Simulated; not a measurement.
# TaSb4Au: one candidate of a structure search

The task: take a trial cell of TaSb4Au to zero force and stress.

Computed with an electronic-structure code (DFT PBE, scalar-relativistic, plane waves, PAW, unless a step's input says otherwise).

## 1. The system as given

Symmetry: P6/mmm, No. 191, hexagonal system. The conventional cell has a = 5.857 Å, b = 5.857 Å, c = 8.108 Å, α = 90.00°, β = 90.00°, γ = 120.00°. Ta (site symmetry 6/mmm) has 2 Sb at 1.95 Å as nearest neighbours. Sb (site symmetry -6m2) is surrounded by 3 Sb at 3.38 Å and 3 Au at 3.38 Å. Sb (site symmetry 6mm) is surrounded by 1 Ta at 1.95 Å and 1 Au at 2.10 Å. Au (site symmetry 6/mmm) has 2 Sb at 2.10 Å as nearest neighbours.

As a file:

```
CELL_PARAMETERS angstrom
5.85722 0.00000 0.00000
-2.92861 5.07250 0.00000
0.00000 0.00000 8.10821
ATOMIC_POSITIONS crystal
Ta 0.00000 0.00000 0.00000
Sb 0.33333 0.66667 0.50000
Sb 0.66667 0.33333 0.50000
Sb 0.00000 0.00000 0.75901
Sb 0.00000 0.00000 0.24099
Au 0.00000 0.00000 0.50000
```

Recipe of the guess: random cell by space group and Wyckoff sites (P6/mmm, No. 191). Lengths come from tabulated atomic sizes and are only a guess.

## 2. Probe: one point on a coarse mesh

Input file input.yaml:

```yaml
crystal:
  lattice:
    - [5.85721517, 0.0, 0.0]
    - [-2.92860759, 5.07249714, 0.0]
    - [0.0, 0.0, 8.10820735]
  atoms:
    - { symbol: Ta, position: [0.0, 0.0, 0.0] }
    - { symbol: Sb, position: [0.33333333, 0.66666667, 0.5] }
    - { symbol: Sb, position: [0.66666667, 0.33333333, 0.5] }
    - { symbol: Sb, position: [0.0, 0.0, 0.7590103] }
    - { symbol: Sb, position: [0.0, 0.0, 0.2409897] }
    - { symbol: Au, position: [0.0, 0.0, 0.5] }
basis:
  ecutwfc: 420
kpoints:
  mp_grid: { grid: [3, 3, 2] }
hamiltonian:
  xc: pbe
scf:
  occupations: { method: gaussian, width: 0.1 }
  lower_state_search: "off"
output:
  forces: true
  stress: true
  eigenvalues: true
```

Started as:

```console
$ dft run input.yaml --threads 1 --pin off --max-ram 2560MiB --backend cpu --events-out ev --progress --plain --runs-dir out
```

Standard output, cut to the lines that bear on the results:

```text
[...]
SCF converged after 11 iterations
Free energy (F): -48993.370494 eV
[...]
E sigma→0 (E₀):  -48993.341903 eV
Entropy (-TS):   -0.057183 eV (-9.530 meV/atom)
Fermi energy:    5.888269 eV
[...]
--- Forces (eV/Å), atoms counted from 1 ---
  atom   1  Ta    -0.00000000     0.00000000     0.00000000
  atom   2  Sb    -0.00000000    -0.00000000    -0.00000000
  atom   3  Sb     0.00000000     0.00000000     0.00000000
  atom   4  Sb     0.00000000     0.00000000   -13.83246042
  atom   5  Sb    -0.00000000    -0.00000000    13.83246042
  atom   6  Au    -0.00000000     0.00000000     0.00000000
[...]
--- Stress (GPa, compression-positive) ---
       -1.864581       0.000000      -0.000000
        0.000000      -1.864581      -0.000000
       -0.000000      -0.000000     114.407458
  P = ⅓ Tr σ = 36.8928 GPa (368.928 kbar)
--- Band table (eV; the first three rows and the last of 6) ---
[...]
```

Wall time 5.4 s (1 thread of Arm Neoverse V2, shared host); peak memory 0.49 GiB.

From the probe: pressure 36.9 GPa, largest force 13.83 eV/Å, gap on this mesh none (metal). A guess like this is first relaxed loosely on the coarse mesh.

(Part 1 of 4 ends here.)
